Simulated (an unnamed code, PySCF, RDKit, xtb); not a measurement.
# C3H10OSi: a search for the lowest isomer, part 2 of 2

Task: start from the formula C3H10OSi, draw up candidate structures, narrow them down in stages, and characterise the one that lies lowest at 298.15 K.

xtb, the unnamed code and PySCF; isolated molecules.

**11. c843c at CCSD(T)/def2-SVP**

input.yaml

```yaml
basis:
  gaussian:
    orbitals: def2-SVP
crystal:
  periodic: [false, false, false]
  atoms:
    - {symbol: C, position_ang: [0.072949, -2.336997, 0.900528]}
    - {symbol: C, position_ang: [-1.248307, -1.899141, 0.273465]}
    - {symbol: C, position_ang: [-0.517648, 1.119086, 0.228696]}
    - {symbol: O, position_ang: [-1.925708, -0.004676, 2.404828]}
    - {symbol: Si, position_ang: [-1.780644, -0.154910, 0.740381]}
    - {symbol: H, position_ang: [0.326290, -3.378621, 0.647737]}
    - {symbol: H, position_ang: [0.910549, -1.706761, 0.561669]}
    - {symbol: H, position_ang: [0.036862, -2.259928, 1.998611]}
    - {symbol: H, position_ang: [-2.059938, -2.591775, 0.561765]}
    - {symbol: H, position_ang: [-1.199058, -1.954671, -0.829268]}
    - {symbol: H, position_ang: [-3.101605, 0.121594, 0.081101]}
    - {symbol: H, position_ang: [0.446322, 0.933868, 0.727294]}
    - {symbol: H, position_ang: [-0.353034, 1.094433, -0.859901]}
    - {symbol: H, position_ang: [-0.851053, 2.131278, 0.503069]}
    - {symbol: H, position_ang: [-2.601911, -0.544972, 2.822417]}
correlation:
  method: ccsd_t
  frozen_orbitals: {H: 0, O: 1, C: 1, Si: 5}
```

Command:

```sh
dft run input.yaml --threads 2 --pin off --max-ram 4350MiB --events-out events.jsonl --progress --plain --runs-dir runs
```

The program printed, shortened:

```text
Warning: RAYON_NUM_THREADS=2 ignored (pool sized by the plan → 2); use --threads N
Functional definition: HF
  name "HF"
[...]
1257 factors; integrals over basis functions are off by at most 1.3e-3 eV
[...]
mean field -13144.40562527 eV, -483.0479971307 hartree, gradient 2.3e-6 eV, S^2 0.000000; 0 other end points of the search recorded, 0 dependent functions left out
9 core orbitals not correlated: weight in the atoms' cores, before any rotation towards them, 1.000 or more for the frozen orbitals, at most 0.000 for the correlated occupied ones
reference -13144.40562527 eV, -483.0479971307 hartree; 16, 16 occupied and 99, 99 virtual orbitals, 1257 factors
second order -19.71822389 eV of doubles, -0.00000000 eV of singles
cycle   1  -20.84519488 eV  change    -1.1e0 eV  update   9.1e-2
[...]
cycle   8  -21.46143901 eV  change    9.3e-6 eV  update   2.6e-5
perturbative correction -0.55905981 eV, -0.0205450693 hartree
Total energy: -13166.42612409 eV, -483.8572355363 hartree
```

Run time: 27 s. Hardware: 2 threads of Intel Xeon at 2.50GHz (Skylake/Cascade Lake), shared host; peak memory 0.76 GiB.

**12. The ranking**

Energies in kcal/mol from c653a; G adds the thermal terms to the CCSD(T)/def2-SVP + MP2/def2-TZVPP - MP2/def2-SVP energy. The columns left of the relaxed level are at the tight-binding geometries.

| label | SMILES | spin | GFN2-xTB | HF/STO-3G | r2SCAN-D4/def2-SVP | PBE0-D3(BJ)/def2-SVP | HF/def2-SVP | MP2/def2-SVP | CCSD(T)/def2-SVP + MP2/def2-TZVPP - MP2/def2-SVP | G | share at equilibrium | T1 |
| --- | --- | --- | --- | --- | --- | --- | --- | --- | --- | --- | --- | --- |
| c653a | C[Si](C)(C)O | singlet | 0.0 | 0.0 | 0.0 | 0.0 | 0.0 | 0.0 | 0.0 | 0.0 | 100.0 % | 0.009 |
| c843c | CC[Si@H](C)O | singlet | -4.7 | 14.1 | 13.2 | 12.3 | 11.3 | 11.4 | 13.5 | 13.6 | < 0.1 % | 0.009 |
| c843b | CC[Si@H](C)O | singlet | -4.8 | 14.1 | 14.2 | 12.9 | 11.9 | 12.2 | 14.1 | 14.0 | < 0.1 % | 0.009 |

Lowest found: c653a, `C[Si](C)(C)O`, a singlet of point group Cs. Bond lengths: C1–Si5 1.878 Å, C2–Si5 1.878 Å, C3–Si5 1.867 Å, O4–Si5 1.680 Å, C1–H6 1.102 Å, C1–H7 1.101 Å, C1–H8 1.102 Å, C2–H9 1.101 Å, C2–H10 1.102 Å, C2–H11 1.102 Å, C3–H12 1.101 Å, C3–H13 1.101 Å, C3–H14 1.101 Å, O4–H15 0.961 Å. Some angles: C1–Si5–C2 109.5°, C1–Si5–C3 110.9°, C1–Si5–O4 110.3°, C2–Si5–C3 110.9°, C2–Si5–O4 110.3°, C3–Si5–O4 104.9°, Si5–C1–H6 111.7°, Si5–C1–H7 110.9°, Si5–C1–H8 111.0°, Si5–C2–H9 110.9°.

```xyz
15

C     1.1869    2.3394    1.8594
C    -1.1113    0.4149    2.5119
C     0.7206   -0.1468    0.0944
O    -1.0925    2.0062    0.0606
Si   -0.0948    1.1770    1.1283
H     0.7181    3.1422    2.4516
H     1.7869    2.8121    1.0660
H     1.8755    1.7970    2.5273
H    -1.8810   -0.2612    2.1077
H    -1.6208    1.1845    3.1144
H    -0.4728   -0.1684    3.1949
H    -0.0333   -0.8159   -0.3485
H     1.4068   -0.7589    0.7006
H     1.2988    0.3015   -0.7283
H    -1.5989    2.7335    0.4318
```

**13. Density, orbitals and dipole (PBE0/def2-SVPD)**

input.yaml

```yaml
basis:
  gaussian: {orbitals: def2-SVPD}
crystal:
  periodic: [false, false, false]
  atoms:
    - {symbol: C, position_ang: [1.186875, 2.339443, 1.859402]}
    - {symbol: C, position_ang: [-1.111349, 0.414909, 2.511903]}
    - {symbol: C, position_ang: [0.720563, -0.146817, 0.094405]}
    - {symbol: O, position_ang: [-1.092521, 2.006218, 0.060568]}
    - {symbol: Si, position_ang: [-0.094829, 1.177041, 1.128347]}
    - {symbol: H, position_ang: [0.718119, 3.142178, 2.451558]}
    - {symbol: H, position_ang: [1.786850, 2.812063, 1.065953]}
    - {symbol: H, position_ang: [1.875546, 1.796994, 2.527283]}
    - {symbol: H, position_ang: [-1.881006, -0.261218, 2.107702]}
    - {symbol: H, position_ang: [-1.620841, 1.184459, 3.114391]}
    - {symbol: H, position_ang: [-0.472797, -0.168438, 3.194940]}
    - {symbol: H, position_ang: [-0.033314, -0.815915, -0.348455]}
    - {symbol: H, position_ang: [1.406845, -0.758866, 0.700585]}
    - {symbol: H, position_ang: [1.298782, 0.301471, -0.728308]}
    - {symbol: H, position_ang: [-1.598864, 2.733525, 0.431817]}
total_charge: 0
hamiltonian: {xc: {name: PBE0}}
output: {forces: true, orbitals: {seedname: orbitals}}
```

Command:

```sh
dft run input.yaml --threads 2 --pin off --max-ram 4350MiB --events-out events.jsonl --progress --plain --runs-dir runs
```

The program printed, shortened:

```text
Warning: RAYON_NUM_THREADS=2 ignored (pool sized by the plan → 2); use --threads N
[... 2 set-up lines as earlier in the session ...]
[...]
1577 factors; their error is unknown
[...]
mean field -13185.65155797 eV, -484.5637571997 hartree, gradient 2.9e-5 eV, S^2 0.000000; 0 other end points of the search recorded, 0 dependent functions left out
[...]
reference -13185.65159989 eV, -484.5637587404 hartree; 25, 25 occupied and 162, 162 virtual orbitals, 1577 factors
[...]
Atom 10 at    -0.472797    -0.168438     3.194940 Å, force    -0.016316     0.021101    -0.030429 eV/Å
Atom 11 at    -0.033314    -0.815915    -0.348455 Å, force     0.031968     0.014238     0.007782 eV/Å
Atom 12 at     1.406845    -0.758866     0.700585 Å, force    -0.025864     0.023857    -0.020081 eV/Å
Atom 13 at     1.298782     0.301471    -0.728308 Å, force    -0.014565    -0.025001     0.021125 eV/Å
Atom 14 at    -1.598864     2.733525     0.431817 Å, force     0.010077    -0.048571    -0.110235 eV/Å
Dipole moment:     0.021209     0.070093     0.284255 e Å
```

It took 12 s on 2 threads of Intel Xeon at 2.50GHz (Skylake/Cascade Lake), shared host; peak memory 0.52 GiB.

**14. Frequencies after a tight-binding relaxation (GFN2-xTB)**

start.xyz

```xyz
15
c653a
C      1.186875     2.339443     1.859402
C     -1.111349     0.414909     2.511903
C      0.720563    -0.146817     0.094405
O     -1.092521     2.006218     0.060568
Si    -0.094829     1.177041     1.128347
H      0.718119     3.142178     2.451558
H      1.786850     2.812063     1.065953
H      1.875546     1.796994     2.527283
H     -1.881006    -0.261218     2.107702
H     -1.620841     1.184459     3.114391
H     -0.472797    -0.168438     3.194940
H     -0.033314    -0.815915    -0.348455
H      1.406845    -0.758866     0.700585
H      1.298782     0.301471    -0.728308
H     -1.598864     2.733525     0.431817
```

Command:

```sh
xtb start.xyz --gfn 2 --ohess tight
```

The program printed, shortened:

```text
[...]
         ::                     SUMMARY                     ::
         :::::::::::::::::::::::::::::::::::::::::::::::::::::
         :: total energy             -17.344804987017 Eh    ::
         :: gradient norm              0.000235671749 Eh/a0 ::
         :: HOMO-LUMO gap              7.285734910129 eV    ::
         ::.................................................::
         :: SCC energy               -17.566842773097 Eh    ::
         :: -> isotropic ES            0.044735693060 Eh    ::
         :: -> anisotropic ES          0.006300306520 Eh    ::
         :: -> anisotropic XC          0.007555412218 Eh    ::
         :: -> dispersion             -0.008256974160 Eh    ::
         :: repulsion energy           0.222037786079 Eh    ::
         :: add. restraining           0.000000000000 Eh    ::
         :: total charge              -0.000000000000 e     ::
         :::::::::::::::::::::::::::::::::::::::::::::::::::::
[...]
          | TOTAL ENERGY              -17.344804987018 Eh   |
          | TOTAL ENTHALPY            -17.210552052302 Eh   |
          | TOTAL FREE ENERGY         -17.254170870783 Eh   |
          | GRADIENT NORM               0.000235627273 Eh/α |
[...]
```

**15. Electronic excitations (TD-PBE0/def2-SVPD)**

An in-house driver calls PySCF's response routines at TD-PBE0/def2-SVPD; it has no typed input.

The program printed:

```text
coarse grid: 12168 points
cycle   1  E = -484.3641227169  dE =  1.431e-01  |g| = 7.814e-01  |ddm| = 4.747e+00
cycle   2  E = -484.2272622572  dE =  1.369e-01  |g| = 1.141e+00  |ddm| = 1.866e+00
cycle   3  E = -484.4913705387  dE = -2.641e-01  |g| = 1.449e-01  |ddm| = 1.134e+00
cycle   4  E = -484.4959227831  dE = -4.552e-03  |g| = 2.647e-02  |ddm| = 1.761e-01
cycle   5  E = -484.4961005802  dE = -1.778e-04  |g| = 3.695e-03  |ddm| = 3.358e-02
cycle   6  E = -484.4961039412  dE = -3.361e-06  |g| = 1.002e-03  |ddm| = 8.970e-03
final grid: 110480 points
cycle   7  E = -484.5638200368  dE = -1.950e-05  |g| = 8.732e-03  |ddm| = 6.834e-02
cycle   8  E = -484.5638064253  dE =  1.361e-05  |g| = 1.187e-02  |ddm| = 2.199e-02
cycle   9  E = -484.5638379524  dE = -3.153e-05  |g| = 1.362e-03  |ddm| = 1.214e-02
cycle  10  E = -484.5638383315  dE = -3.791e-07  |g| = 4.870e-05  |ddm| = 1.311e-03
cycle  11  E = -484.5638383321  dE = -6.211e-10  |g| = 2.390e-05  |ddm| = 1.685e-04
converged SCF energy = -484.5638383321

Static polarisability (au): isotropic 67.543, principal 63.414 69.432 69.783

Singlet excitations
state   eV       nm        f      main configurations
  1   7.0440    176.0   0.04586   H->L 0.96
  2   7.5505    164.2   0.04891   H-1->L 0.98
  3   7.9440    156.1   0.02248   H->L+1 0.85
  4   8.3476    148.5   0.04121   H-1->L+1 0.84, H->L+2 0.08
  5   8.4990    145.9   0.00273   H->L+3 0.58, H-2->L 0.30, H->L+1 0.08
  6   8.5599    144.8   0.01635   H->L+2 0.90
  7   8.6218    143.8   0.01092   H-2->L 0.55, H->L+3 0.37
  8   8.8148    140.7   0.06204   H-3->L 0.84

Triplet excitations (Tamm-Dancoff, eV): 6.8245 7.3856 7.7087
```

The roots found:

| excited state | energy (eV) | strength |
| --- | --- | --- |
| 1 | 7.044 | 0.0459 |
| 2 | 7.551 | 0.0489 |
| 3 | 7.944 | 0.0225 |
| 4 | 8.348 | 0.0412 |
| 5 | 8.499 | 0.0027 |
| 6 | 8.560 | 0.0163 |
| 7 | 8.622 | 0.0109 |
| 8 | 8.815 | 0.0620 |

**16. NMR shieldings (GIAO PBE0/pcSseg-1)**

An in-house driver calls PySCF's response routines at GIAO PBE0/pcSseg-1; it has no typed input.

The program printed:

```text
coarse grid: 12168 points
cycle   1  E = -484.5738281667  dE =  1.816e-01  |g| = 8.239e-01  |ddm| = 3.244e+00
cycle   2  E = -484.4592184539  dE =  1.146e-01  |g| = 1.139e+00  |ddm| = 1.672e+00
cycle   3  E = -484.7081991173  dE = -2.490e-01  |g| = 1.361e-01  |ddm| = 1.149e+00
cycle   4  E = -484.7120060224  dE = -3.807e-03  |g| = 2.524e-02  |ddm| = 1.204e-01
cycle   5  E = -484.7121590381  dE = -1.530e-04  |g| = 2.946e-03  |ddm| = 2.074e-02
cycle   6  E = -484.7121605769  dE = -1.539e-06  |g| = 6.255e-04  |ddm| = 3.175e-03
final grid: 110480 points
cycle   7  E = -484.7501226285  dE = -1.815e-05  |g| = 9.057e-03  |ddm| = 1.696e-02
cycle   8  E = -484.7501090461  dE =  1.358e-05  |g| = 1.225e-02  |ddm| = 1.587e-02
cycle   9  E = -484.7501408597  dE = -3.181e-05  |g| = 1.301e-03  |ddm| = 9.593e-03
cycle  10  E = -484.7501411776  dE = -3.179e-07  |g| = 9.422e-05  |ddm| = 1.015e-03
cycle  11  E = -484.7501411792  dE = -1.599e-09  |g| = 2.147e-05  |ddm| = 9.461e-05
cycle  12  E = -484.7501411793  dE = -7.731e-11  |g| = 5.424e-06  |ddm| = 2.653e-05
converged SCF energy = -484.7501411793

GIAO shielding tensors (ppm)
atom      isotropic    diamagn.    paramagn.     s11        s22        s33       span
  0 C      182.348     255.227     -72.879    174.863    181.355    190.826     15.963
  1 C      182.355     256.270     -73.915    174.876    181.352    190.837     15.961
  2 C      184.949     257.559     -72.610    177.921    185.056    191.868     13.947
  3 O      289.049     388.338     -99.289    278.408    283.540    305.200     26.792
  4 Si     330.366     880.359    -549.993    312.095    320.248    358.754     46.659
  5 H       31.286      27.987       3.299     27.405     28.876     37.577     10.172
  6 H       31.048      30.425       0.623     26.977     28.553     37.614     10.637
  7 H       31.399      30.146       1.253     27.582     28.915     37.699     10.116
  8 H       31.048      32.283      -1.235     26.976     28.553     37.616     10.639
  9 H       31.287      28.786       2.501     27.407     28.875     37.578     10.170
 10 H       31.398      30.945       0.453     27.581     28.914     37.698     10.117
 11 H       30.968      33.753      -2.785     26.811     28.394     37.698     10.887
 12 H       31.524      32.585      -1.061     27.616     29.030     37.925     10.310
 13 H       30.966      32.712      -1.746     26.811     28.393     37.695     10.885
 14 H       30.837      30.548       0.289     22.967     25.890     43.655     20.688
```

Isotropic shieldings, averaged over atoms that the bond graph makes equivalent (absolute, not shifts):

| atoms | shielding (ppm) |
| --- | --- |
| C1, C2, C3 | 183.2 |
| O4 | 289.0 |
| Si5 | 330.4 |
| H6, H7, H8, H9, H10, H11, H12, H13, H14 | 31.21 |
| H15 | 30.84 |

**17. The cation at the same geometry (PBE0/def2-SVPD)**

input.yaml, as its differences from that of step 13:

```diff
@@ -1,3 +1 @@
-basis:
-  gaussian: {orbitals: def2-SVPD}
 crystal:
@@ -20,4 +18,10 @@
     - {symbol: H, position_ang: [-1.598864, 2.733525, 0.431817]}
-total_charge: 0
-hamiltonian: {xc: {name: PBE0}}
-output: {forces: true, orbitals: {seedname: orbitals}}
+basis:
+  gaussian:
+    orbitals: def2-SVPD
+total_charge: 1
+magnetization:
+  spin_polarized: true
+  initial_magnetization: 1
+hamiltonian:
+  xc: {name: PBE0}
```

Command:

```sh
dft run input.yaml --threads 2 --pin off --max-ram 4350MiB --events-out events.jsonl --progress --plain --runs-dir runs
```

The program printed, shortened:

```text
Warning: RAYON_NUM_THREADS=2 ignored (pool sized by the plan → 2); use --threads N
[... 2 set-up lines as earlier in the session ...]
[...]
1577 factors; their error is unknown
[...]
mean field -13175.65353306 eV, -484.1963365614 hartree, gradient 8.8e-6 eV, S^2 0.758358; 3 other end points of the search recorded, 0 dependent functions left out
reference -13175.65357150 eV, -484.1963379739 hartree; 25, 24 occupied and 162, 163 virtual orbitals, 1577 factors
Total energy: -13175.65357150 eV, -484.1963379739 hartree
```

Run time: 39 s. Hardware: 2 threads of Intel Xeon at 2.50GHz (Skylake/Cascade Lake), shared host; peak memory 0.65 GiB.

Difference from the parent: 10.00 eV.

**18. The anion at the same geometry (PBE0/def2-SVPD)**

input.yaml, as its differences from that of step 17:

```diff
@@ -21,3 +21,3 @@
     orbitals: def2-SVPD
-total_charge: 1
+total_charge: -1
 magnetization:
@@ -27 +27,3 @@
   xc: {name: PBE0}
+scf:
+  lower_state_search: "off"
```

Command:

```sh
dft run input.yaml --threads 2 --pin off --max-ram 4350MiB --events-out events.jsonl --progress --plain --runs-dir runs
```

The program printed, shortened:

```text
Warning: RAYON_NUM_THREADS=2 ignored (pool sized by the plan → 2); use --threads N
[... 2 set-up lines as earlier in the session ...]
[...]
1577 factors; their error is unknown
[...]
mean field -13184.34755002 eV, -484.5158357916 hartree, gradient 4.9e-6 eV, S^2 0.750292; 0 other end points of the search recorded, 0 dependent functions left out
reference -13184.34759593 eV, -484.5158374788 hartree; 26, 25 occupied and 161, 162 virtual orbitals, 1577 factors
Total energy: -13184.34759593 eV, -484.5158374788 hartree
Checks for a lower state left out: stability, starts, cluster_reference, orbital_swaps, neighbouring_geometries, increment
```

Wall time 14 s (2 threads of Intel Xeon at 2.50GHz (Skylake/Cascade Lake), shared host); peak memory 0.57 GiB.

Parent less the species with the added electron: -1.30 eV. The extra electron isn't bound at this geometry, so the number measures the basis, not the molecule.

**19. The triplet at the same geometry (PBE0/def2-SVPD)**

input.yaml, as its differences from that of step 18:

```diff
@@ -21,9 +21,6 @@
     orbitals: def2-SVPD
-total_charge: -1
 magnetization:
   spin_polarized: true
-  initial_magnetization: 1
+  initial_magnetization: 2
 hamiltonian:
   xc: {name: PBE0}
-scf:
-  lower_state_search: "off"
```

Command:

```sh
dft run input.yaml --threads 2 --pin off --max-ram 4350MiB --events-out events.jsonl --progress --plain --runs-dir runs
```

The program printed, shortened:

```text
Warning: RAYON_NUM_THREADS=2 ignored (pool sized by the plan → 2); use --threads N
[... 2 set-up lines as earlier in the session ...]
[...]
1577 factors; their error is unknown
[...]
mean field -13178.79264802 eV, -484.3116969083 hartree, gradient 3.2e-5 eV, S^2 2.008764; 4 other end points of the search recorded, 0 dependent functions left out
reference -13178.79269775 eV, -484.3116987356 hartree; 26, 24 occupied and 161, 163 virtual orbitals, 1577 factors
Total energy: -13178.79269775 eV, -484.3116987356 hartree
```

It took 29 s on 2 threads of Intel Xeon at 2.50GHz (Skylake/Cascade Lake), shared host; peak memory 0.64 GiB.

It lies 6.86 eV above the singlet.

**20. Outcome**

This closing draws on all 2 parts.

| quantity | value |
| --- | --- |
| lowest structure found | C[Si](C)(C)O, singlet, Cs |
| next finalist | CC[Si@H](C)O, singlet, 13.6 kcal/mol higher in G |
| share at equilibrium, among the finalists | 100.0 % |
| funnel | 81 starts, 81 minima at GFN2-xTB, 19 screening runs, 3 relaxed, 3 ranked |
| harmonic wavenumbers, lowest and highest (PBE0-D3(BJ)/def2-SVP) | 134 and 3939 cm⁻¹ |
| rotational constants, same geometry | 0.1115, 0.11, 0.1039 cm⁻¹ |
| dipole moment (PBE0/def2-SVPD) | 1.41 D |
| HOMO energy (PBE0/def2-SVPD) | -8.03 eV |
| LUMO energy (PBE0/def2-SVPD) | 0.23 eV |
| HOMO–LUMO gap (PBE0/def2-SVPD) | 8.26 eV |
| lowest excitation (TD-PBE0/def2-SVPD) | 7.04 eV (f = 0.046) |
| strongest of the states computed, same level | 8.81 eV (f = 0.062) |
| lowest triplet excitation, same level, Tamm-Dancoff | 6.82 eV |
| vertical ionisation energy | 10.00 eV |
| vertical electron affinity | -1.30 eV (unbound: the value depends on the basis) |
| vertical triplet less singlet | +6.86 eV |

In words: The search ends on `C[Si](C)(C)O`. Among the finalists first place is clear (13.6 kcal/mol); structures outside the list aren't covered. HF/STO-3G, r2SCAN-D4/def2-SVP, PBE0-D3(BJ)/def2-SVP, HF/def2-SVP and MP2/def2-SVP already put its bonding pattern lowest among the structures in one piece; GFN2-xTB favours the singlet CC(C)O[SiH3] (c109a, not a finalist). 3 minima inside the window were never screened. The search is not exhaustive (a finite list of starts, one conformer a finalist), so a lower isomer can't be ruled out. Patterns outside the rules of the enumeration were met only by chance. The lowest isomer need not be the one that is made and kept in a bottle, which depends on barriers.
